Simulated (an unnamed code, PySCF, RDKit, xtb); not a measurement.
# Which structure has the formula CHF2Sn?, part 2 of 2

Task: start from the formula CHF2Sn (odd number of electrons), draw up candidate structures, narrow them down in stages, and characterise the one that lies lowest at 298.15 K.

xtb, the unnamed code and PySCF; isolated molecules. Earlier steps stand in the parts before.

## 12. Putting it together

Energies in kcal/mol from c780; G adds the thermal terms to the CCSD(T)/def2-SVP + MP2/def2-TZVPP - MP2/def2-SVP energy. The columns left of the relaxed level are at the tight-binding geometries.

```
label              SMILES     spin  GFN2-xTB  HF/STO-3G  r2SCAN-D4/def2-SVP  PBE-D3(BJ)/def2-SVP  HF/def2-SVP  MP2/def2-SVP  CCSD(T)/def2-SVP + MP2/def2-TZVPP - MP2/def2-SVP     G  share at equilibrium     T1
 c780        F[CH][Sn][F]  doublet       0.0        0.0                 0.0                  0.0          0.0           0.0                                               0.0   0.0                91.5 %  0.020
 c352        F[CH][Sn][F]  doublet       2.3        2.8                 2.1                  1.4          2.4           1.8                                               1.4   1.4                 8.5 %  0.020
c522a  [F][C]([F])[SnH] ‡  doublet      28.1       -1.0                21.7                 20.9         30.2          30.4                                              30.0  28.5               < 0.1 %  0.028
```

‡ marks the bonded skeleton alone, with all bonds drawn single: no Lewis structure was assigned that passes a check against the bond lengths.

Lowest found: c780, `F[CH][Sn][F]`, a doublet of point group Cs. Bond lengths: C1–F2 1.338 Å, C1–Sn4 2.206 Å, F3–Sn4 1.991 Å, C1–H5 1.116 Å. Angles: F2–C1–Sn4 124.5°, C1–Sn4–F3 87.8°, F2–C1–H5 111.1°, Sn4–C1–H5 124.4°.

```xyz
5

C    -0.3339    0.0614   -0.3887
F    -1.3528    0.5430   -1.1093
F     2.1499   -0.4307    1.0522
Sn    1.5376    1.1561    0.0181
H    -0.5544   -0.9685   -0.0194
```

## 13. Density, orbitals and dipole (PBE0/def2-TZVPD)

input.yaml

```yaml
crystal:
  periodic: [false, false, false]
  atoms:
    - {symbol: C, position_ang: [-0.333931, 0.061382, -0.388715]}
    - {symbol: F, position_ang: [-1.352808, 0.542952, -1.109256]}
    - {symbol: F, position_ang: [2.149874, -0.430652, 1.052167]}
    - {symbol: Sn, position_ang: [1.537573, 1.156116, 0.018064]}
    - {symbol: H, position_ang: [-0.554399, -0.968469, -0.019419]}
basis:
  gaussian: {orbitals: def2-TZVPD}
magnetization: {spin_polarized: true, initial_magnetization: 1}
hamiltonian: {xc: pbe0}
output: {forces: true, orbitals: {seedname: orbitals}}
```

Command:

```
$ dft run input.yaml --threads 1 --pin off --max-ram 2610MiB --events-out events.jsonl --progress --plain --runs-dir runs
```

Log, cut to the lines that bear on the results:

```text
Warning: RAYON_NUM_THREADS=1 ignored (pool sized by the plan → 1); use --threads N
Functional definition: PBE0
  name "PBE0"
[...]
1107 factors; their error is unknown
[...]
mean field -12314.21262845 eV, -452.5389672225 hartree, gradient 5.5e-5 eV, S^2 0.755201; 0 other end points of the search recorded, 0 dependent functions left out
[...]
reference -12314.21266896 eV, -452.5389687110 hartree; 24, 23 occupied and 158, 159 virtual orbitals, 1107 factors
Total energy: -12314.21266896 eV, -452.5389687110 hartree
Atom 0 at    -0.333931     0.061382    -0.388715 Å, force     0.218104    -0.308860     0.249502 eV/Å
Atom 1 at    -1.352808     0.542952    -1.109256 Å, force     0.160582    -0.064326     0.108173 eV/Å
Atom 2 at     2.149874    -0.430652     1.052167 Å, force    -0.185218     0.526841    -0.334552 eV/Å
Atom 3 at     1.537573     1.156116     0.018064 Å, force    -0.271066    -0.772563     0.225571 eV/Å
Atom 4 at    -0.554399    -0.968469    -0.019419 Å, force     0.077599     0.618908    -0.248693 eV/Å
Dipole moment:    -0.068666     0.392751    -0.215505 e Å
```

It took 26 s on 1 thread of AMD EPYC (Zen 3), shared host; peak memory 0.46 GiB.

## 14. Frequencies after a tight-binding relaxation (GFN2-xTB)

start.xyz

```xyz
5
c780
C     -0.333931     0.061382    -0.388715
F     -1.352808     0.542952    -1.109256
F      2.149874    -0.430652     1.052167
Sn     1.537573     1.156116     0.018064
H     -0.554399    -0.968469    -0.019419
```

Command:

```
$ xtb start.xyz --gfn 2 --ohess tight --uhf 1
```

Log, cut to the lines that bear on the results:

```text
* xtb version 6.7.1
[...]
          :  # basis functions                  23          :
[...]
          :  # electrons                        23          :
[...]
          :  Hamiltonian                  GFN2-xTB          :
[...]
          :  net charge                          0          :
          :  unpaired electrons                  1          :
[...]
   *** convergence criteria satisfied after 18 iterations ***
[...]
   *** GEOMETRY OPTIMIZATION CONVERGED AFTER 6 ITERATIONS ***
[...]
   *** convergence criteria satisfied after 3 iterations ***
[...]
         ::                     SUMMARY                     ::
         :::::::::::::::::::::::::::::::::::::::::::::::::::::
         :: total energy             -14.199686142806 Eh    ::
         :: gradient norm              0.000213560145 Eh/a0 ::
         :: HOMO-LUMO gap              2.293157793460 eV    ::
         ::.................................................::
         :: SCC energy               -14.228696705657 Eh    ::
         :: -> isotropic ES            0.016946624361 Eh    ::
         :: -> anisotropic ES          0.004488928424 Eh    ::
         :: -> anisotropic XC         -0.002628581406 Eh    ::
         :: -> dispersion             -0.002331143862 Eh    ::
         :: repulsion energy           0.029010562851 Eh    ::
         :: add. restraining           0.000000000000 Eh    ::
         :: total charge               0.000000000000 e     ::
         :::::::::::::::::::::::::::::::::::::::::::::::::::::
[...]
        12        1.0000           -0.3519407              -9.5768 (HOMO)
        13                         -0.2676687              -7.2836 (LUMO)
[...]
     #   Z          covCN         q      C6AA      α(0)
     1   6 C        2.570    -0.021    28.554     8.736
     2   9 F        0.785    -0.166    10.887     3.897
     3   9 F        0.698    -0.351    12.930     4.246
     4  50 Sn       1.562     0.443   445.451    45.458
     5   1 H        0.924     0.094     1.840     2.122
[...]
          | TOTAL ENERGY              -14.199686142806 Eh   |
          | TOTAL ENTHALPY            -14.177410963237 Eh   |
          | TOTAL FREE ENERGY         -14.215561169234 Eh   |
          | GRADIENT NORM               0.000213541913 Eh/α |
[...]
```

## 15. Electronic excitations (TD-B3LYP/def2-SVPD)

mol.xyz

```xyz
5

C     -0.333931     0.061382    -0.388715
F     -1.352808     0.542952    -1.109256
F      2.149874    -0.430652     1.052167
Sn     1.537573     1.156116     0.018064
H     -0.554399    -0.968469    -0.019419
```

input.py

```python
from pyscf import gto, dft, tdscf

mol = gto.M(
    atom='mol.xyz',
    max_memory=1860,
    ecp={'Sn': 'def2-svp'},
    basis='def2-svpd',
    verbose=3,
    charge=0,
    spin=1,
)

ks = dft.UKS(mol, xc='b3lyp')
ks = ks.density_fit(auxbasis='def2-universal-jkfit')
ks.grids.level = 2
ks.max_cycle = 100
ks.kernel()
if not ks.converged:
    ks = ks.newton().run(ks.mo_coeff, ks.mo_occ)

e_tot = ks.e_tot
print('E(%s) = %.9f' % ('B3LYP', e_tot))

td = ks.TDA()
td.nstates = 5
td.kernel()
td.analyze()
roots = td.e * 27.211386
osc = td.oscillator_strength()
print('state   eV      nm      f')
for i, (w, f) in enumerate(zip(roots, osc), 1):
    print('%3d %9.4f %8.1f %9.5f' % (i, w, 1239.842 / w, f))
```

Command:

```
$ OMP_NUM_THREADS=1 python input.py
```

Log:

```text
WARN: HOMO -0.714160289029973 >= LUMO -0.714160289029969

converged SCF energy = -452.566687715516  <S^2> = 0.75403191  2S+1 = 2.0040279
E(B3LYP) = -452.566687716
Excitation energies (eV)
[2.13045712 3.12493276 3.34645842 4.02705265 4.53045084]

** Excitation energies and oscillator strengths **
state   eV      nm      f
  1    2.1305    582.0   0.00227
  2    3.1249    396.8   0.07056
  3    3.3465    370.5   0.00449
  4    4.0271    307.9   0.00081
  5    4.5305    273.7   0.00127
```

The roots found:

```
excited state  energy (eV)  strength
            1        2.130    0.0023
            2        3.125    0.0706
            3        3.346    0.0045
            4        4.027    0.0008
            5        4.530    0.0013
```

## 16. The cation at the same geometry (PBE0/def2-TZVPD)

Changes to input.yaml since step 13:

```diff
@@ -9,5 +9,6 @@
 basis:
-  gaussian: {orbitals: def2-TZVPD}
-magnetization: {spin_polarized: true, initial_magnetization: 1}
-hamiltonian: {xc: pbe0}
-output: {forces: true, orbitals: {seedname: orbitals}}
+  gaussian:
+    orbitals: def2-TZVPD
+total_charge: 1
+hamiltonian:
+  xc: {name: PBE0}
```

Command:

```
$ dft run input.yaml --threads 1 --pin off --max-ram 2610MiB --events-out events.jsonl --progress --plain --runs-dir runs
```

Log:

```text
Warning: RAYON_NUM_THREADS=1 ignored (pool sized by the plan → 1); use --threads N
Functional definition: PBE0
  name "PBE0"
  parameter a = 0.25
  parameter kappa = 0.804
  parameter beta = 0.06672455060314922
  exchange = (1 - a)*pbe_x(kappa = kappa, mu = beta*pi^2/3) + a*exact_x
  correlation = pbe_c(beta = beta)
1107 factors; their error is unknown
mean field evaluation 1: about -12273.5388 eV, gradient 1.1e2 eV
mean field evaluation 2: about -11954.7144 eV, gradient 3.2e2 eV
mean field evaluation 4: about -12301.9700 eV, gradient 4.4e1 eV
mean field evaluation 8: about -12305.2448 eV, gradient 2.4e-1 eV
mean field evaluation 16: about -12305.3282 eV, gradient 2.6e-4 eV
mean field -12305.32820241 eV, -452.2124705875 hartree, gradient 8.6e-5 eV, S^2 0.000000; 0 other end points of the search recorded, 0 dependent functions left out
reference -12305.32824060 eV, -452.2124719910 hartree; 23, 23 occupied and 159, 159 virtual orbitals, 1107 factors
Total energy: -12305.32824060 eV, -452.2124719910 hartree
```

It took 8.1 s on 1 thread of AMD EPYC (Zen 3), shared host; peak memory 0.44 GiB.

Difference from the parent: 8.88 eV. Only this spin of the product was run; a higher spin can lie lower.

## 17. The anion at the same geometry (PBE0/def2-TZVPD)

input.yaml

```yaml
crystal:
  periodic: [false, false, false]
  atoms:
    - symbol: C
      position_ang: [-0.333931, 0.061382, -0.388715]
    - symbol: F
      position_ang: [-1.352808, 0.542952, -1.109256]
    - symbol: F
      position_ang: [2.149874, -0.430652, 1.052167]
    - symbol: Sn
      position_ang: [1.537573, 1.156116, 0.018064]
    - symbol: H
      position_ang: [-0.554399, -0.968469, -0.019419]
basis:
  gaussian:
    orbitals: def2-TZVPD
total_charge: -1
hamiltonian:
  xc: pbe0
scf:
  lower_state_search: "off"
```

Command:

```
$ dft run input.yaml --threads 1 --pin off --max-ram 2610MiB --events-out events.jsonl --progress --plain --runs-dir runs
```

Log, cut to the lines that bear on the results:

```text
Warning: RAYON_NUM_THREADS=1 ignored (pool sized by the plan → 1); use --threads N
Functional definition: PBE0
  name "PBE0"
[...]
1107 factors; their error is unknown
[...]
mean field -12315.67777818 eV, -452.5928104819 hartree, gradient 1.8e-6 eV, S^2 0.000000; 0 other end points of the search recorded, 0 dependent functions left out
reference -12315.67781369 eV, -452.5928117868 hartree; 24, 24 occupied and 158, 158 virtual orbitals, 1107 factors
Total energy: -12315.67781369 eV, -452.5928117868 hartree
Checks for a lower state left out: stability, starts, cluster_reference, orbital_swaps, neighbouring_geometries, increment
```

Run time: 8.4 s. Hardware: 1 thread of AMD EPYC (Zen 3), shared host; peak memory 0.44 GiB.

Parent less the species with the added electron: 1.47 eV.

## 18. The quartet at the same geometry (PBE0/def2-TZVPD)

input.yaml

```yaml
crystal:
  periodic: [false, false, false]
  atoms:
    - {symbol: C, position_ang: [-0.333931, 0.061382, -0.388715]}
    - {symbol: F, position_ang: [-1.352808, 0.542952, -1.109256]}
    - {symbol: F, position_ang: [2.149874, -0.430652, 1.052167]}
    - {symbol: Sn, position_ang: [1.537573, 1.156116, 0.018064]}
    - {symbol: H, position_ang: [-0.554399, -0.968469, -0.019419]}
basis:
  gaussian:
    orbitals: def2-TZVPD
magnetization:
  spin_polarized: true
  initial_magnetization: 3
hamiltonian:
  xc: pbe0
```

Command:

```
$ dft run input.yaml --threads 1 --pin off --max-ram 2610MiB --events-out events.jsonl --progress --plain --runs-dir runs
```

Log:

```text
Warning: RAYON_NUM_THREADS=1 ignored (pool sized by the plan → 1); use --threads N
Functional definition: PBE0
  name "PBE0"
  parameter a = 0.25
  parameter kappa = 0.804
  parameter beta = 0.06672455060314922
  exchange = (1 - a)*pbe_x(kappa = kappa, mu = beta*pi^2/3) + a*exact_x
  correlation = pbe_c(beta = beta)
1107 factors; their error is unknown
mean field evaluation 1: about -12307.3765 eV, gradient 3.2e1 eV
mean field evaluation 2: about -12280.4562 eV, gradient 9.2e1 eV
mean field evaluation 4: about -12311.1741 eV, gradient 5.8e0 eV
mean field evaluation 8: about -12311.3264 eV, gradient 1.3e-1 eV
mean field evaluation 16: about -12311.4142 eV, gradient 2.9e-3 eV
mean field -12311.41420767 eV, -452.4361271558 hartree, gradient 3.9e-5 eV, S^2 3.763080; 2 other end points of the search recorded, 0 dependent functions left out
reference -12311.41424896 eV, -452.4361286728 hartree; 25, 22 occupied and 157, 160 virtual orbitals, 1107 factors
Total energy: -12311.41424896 eV, -452.4361286728 hartree
```

Wall time 26 s (1 thread of AMD EPYC (Zen 3), shared host); peak memory 0.46 GiB.

It lies 2.80 eV above the doublet.

## 19. Stability of the SCF solution (PBE0/def2-SVP)

input.py

```python
from pyscf import gto, dft

mol = gto.M(
    atom=[
    ('C', (-0.333931, 0.061382, -0.388715)),
    ('F', (-1.352808, 0.542952, -1.109256)),
    ('F', (2.149874, -0.430652, 1.052167)),
    ('Sn', (1.537573, 1.156116, 0.018064)),
    ('H', (-0.554399, -0.968469, -0.019419)),
],
    basis='def2-svp',
    ecp={'Sn': 'def2-svp'},
    max_memory=1860,
    verbose=3,
    spin=1,
)

mf = dft.UKS(mol)
mf.xc = 'pbe0'
mf = mf.density_fit(auxbasis='def2-universal-jkfit')
mf.max_cycle = 100
mf.grids.level = 3
mf.kernel()
if not mf.converged:
    mf = mf.newton().run(mf.mo_coeff, mf.mo_occ)

energy = mf.e_tot
print('Final energy', energy)
mo_i, mo_e, stable_i, stable_e = mf.stability(internal=True, external=True, return_status=True)
print('stable: internal', stable_i, 'external', stable_e)
```

Command:

```
$ OMP_NUM_THREADS=1 python input.py
```

Log:

```text
WARN: HOMO -0.720343212016491 >= LUMO -0.720343212016491

WARN: HOMO -0.0569682614740503 >= LUMO -0.0563824290569691

converged SCF energy = -452.229497106636  <S^2> = 0.75448383  2S+1 = 2.0044788
Final energy -452.22949710663613
<class 'pyscf.df.df_jk.DFUKS'> wavefunction is stable in the internal stability analysis
<class 'pyscf.df.df_jk.DFUKS'> wavefunction is stable in the real -> complex stability analysis
<class 'pyscf.df.df_jk.DFUKS'> wavefunction has an UHF/UKS -> GHF/GKS instability
stable: internal True external False
```

The stability test raises a flag; for an open shell a flag towards a general spinor solution can be the free rotation of the spin.

## 20. Results

What follows sums up all 2 parts.

| quantity | value |
| --- | --- |
| lowest structure found | F[CH][Sn][F], doublet, Cs |
| next finalist | F[CH][Sn][F], doublet, 1.4 kcal/mol higher in G |
| share at equilibrium, among the finalists | 91.5 % |
| funnel | 25 starts, 8 minima at GFN2-xTB, 5 screening runs, 3 relaxed, 3 ranked |
| harmonic wavenumbers, lowest and highest (PBE-D3(BJ)/def2-SVP) | 98 and 2982 cm⁻¹ |
| rotational constants, same geometry | 0.2676, 0.07556, 0.05892 cm⁻¹ |
| dipole moment (PBE0/def2-TZVPD) | 2.18 D |
| HOMO energy (highest over α and β) (PBE0/def2-TZVPD) | -6.63 eV |
| LUMO energy (lowest over α and β) (PBE0/def2-TZVPD) | -3.32 eV |
| lowest excitation (TD-B3LYP/def2-SVPD) | 2.13 eV (f = 0.002) |
| strongest of the states computed, same level | 3.12 eV (f = 0.071) |
| vertical ionisation energy (to the singlet cation) | 8.88 eV |
| vertical electron affinity | 1.47 eV |
| vertical quartet less doublet | +2.80 eV |

**Reading.** The search ends on `F[CH][Sn][F]`. The next finalist is drawn with the same bonds. At 1.4 kcal/mol the two aren't resolved. GFN2-xTB, r2SCAN-D4/def2-SVP, PBE-D3(BJ)/def2-SVP, HF/def2-SVP and MP2/def2-SVP already put its bonding pattern lowest among the structures in one piece; HF/STO-3G favours the doublet [F][C]([F])[SnH] ‡. Spin-orbit coupling, which matters for elements this heavy, is left out. The stability test raises a flag; for an open shell a flag towards a general spinor solution can be the free rotation of the spin. The search is not exhaustive (a finite list of starts, one conformer a finalist), so a lower isomer can't be ruled out.

‡ marks the bonded skeleton alone, with all bonds drawn single: no Lewis structure was assigned that passes a check against the bond lengths.
